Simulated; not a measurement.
# Zn4CO5: the cost of one run

Method: DFT PBE+D3(BJ), scalar-relativistic, plane waves, PAW.

5 further runs of the same task are left out: 5 set aside as unsound or not needed.

### Step 1. The starting structure

It takes space group P-6m2 (No. 187, hexagonal). Conventional cell: a = 3.271 Å, b = 3.271 Å, c = 18.350 Å, α = 90.00°, β = 90.00°, γ = 120.00°. Zn (site symmetry -6m2) has 3 O at 1.89 Å as nearest neighbours. O (site symmetry -6m2) has 3 Zn at 1.89 Å as nearest neighbours.

Coordinates:

```
CELL_PARAMETERS angstrom
6.54147 0.00000 0.00000
-3.27074 5.66508 0.00000
0.00000 0.00000 18.35000
ATOMIC_POSITIONS crystal
Zn 0.16667 0.33333 0.21798
Zn 0.16667 0.83333 0.21798
Zn 0.66667 0.33333 0.21798
Zn 0.66667 0.83333 0.21798
O 0.33333 0.16667 0.21798
O 0.33333 0.66667 0.21798
O 0.83333 0.16667 0.21798
O 0.83333 0.66667 0.21798
```

This is the clean substrate in the cell of the map, relaxed beforehand with the same method.

### Step 3. The grid

Atoms count from 1 in the order of the input.

CO (O end down) is moved over the surface cell at a fixed height above a rigid substrate; the origin of the map has the adsorbate above Zn1; the height is held at 2.70 Å.

First coordinate, position of O9 along the first surface vector, from above Zn1: 6 values from 0.000 to 0.833, periodic. Second coordinate, position of O9 along the second surface vector, from above Zn1: 6 values from 0.000 to 0.833, periodic.

Nothing else is relaxed. Points are written as (first, second).

The two vectors of the plane (Å): (3.271, 0.000, 0.000); (-1.635, 2.833, 0.000).

(The set-up runs are not shown.)

### Step 4. Grid point (0/6, 2/6) of the map's two axes

Input file input.yaml:

```yaml
crystal:
  lattice:
    - [6.5414714888, 0.0, 0.0]
    - [-3.2707357444, 5.6650804874, 0.0]
    - [0.0, 0.0, 18.35]
  atoms:
    - { symbol: Zn, position: [0.1666666667, 0.3333333333, 0.2179836512] }
    - { symbol: Zn, position: [0.1666666667, 0.8333333333, 0.2179836512] }
    - { symbol: Zn, position: [0.6666666667, 0.3333333333, 0.2179836512] }
    - { symbol: Zn, position: [0.6666666667, 0.8333333333, 0.2179836512] }
    - { symbol: O, position: [0.3333333333, 0.1666666667, 0.2179836512] }
    - { symbol: O, position: [0.3333333333, 0.6666666667, 0.2179836512] }
    - { symbol: O, position: [0.8333333333, 0.1666666667, 0.2179836512] }
    - { symbol: O, position: [0.8333333333, 0.6666666667, 0.2179836512] }
    - { symbol: O, position: [0.1666666667, 0.5, 0.3651226158] }
    - { symbol: C, position: [0.1666666667, 0.5, 0.4277929155] }
basis:
  ecutwfc: 420
kpoints:
  mp_grid: { grid: [6, 6, 1] }
hamiltonian:
  xc: pbe
  dispersion: d3bj
scf:
  occupations: { method: gaussian, width: 0.05 }
output:
  forces: true
  eigenvalues: true
efield:
  axis: 3
  dipole_correction: true
  ramp_width: 0.04
```

Run with:

```sh
$ dft run input.yaml --threads 1 --pin off --max-ram 3072MiB --backend cpu --events-out ev --progress --plain --runs-dir out
```

**Question.** How long does this run take on 1 thread of AMD EPYC 9R45 (Zen 5), shared host, and how much memory does it need?

About 21 s, with a peak of 0.99 GiB.
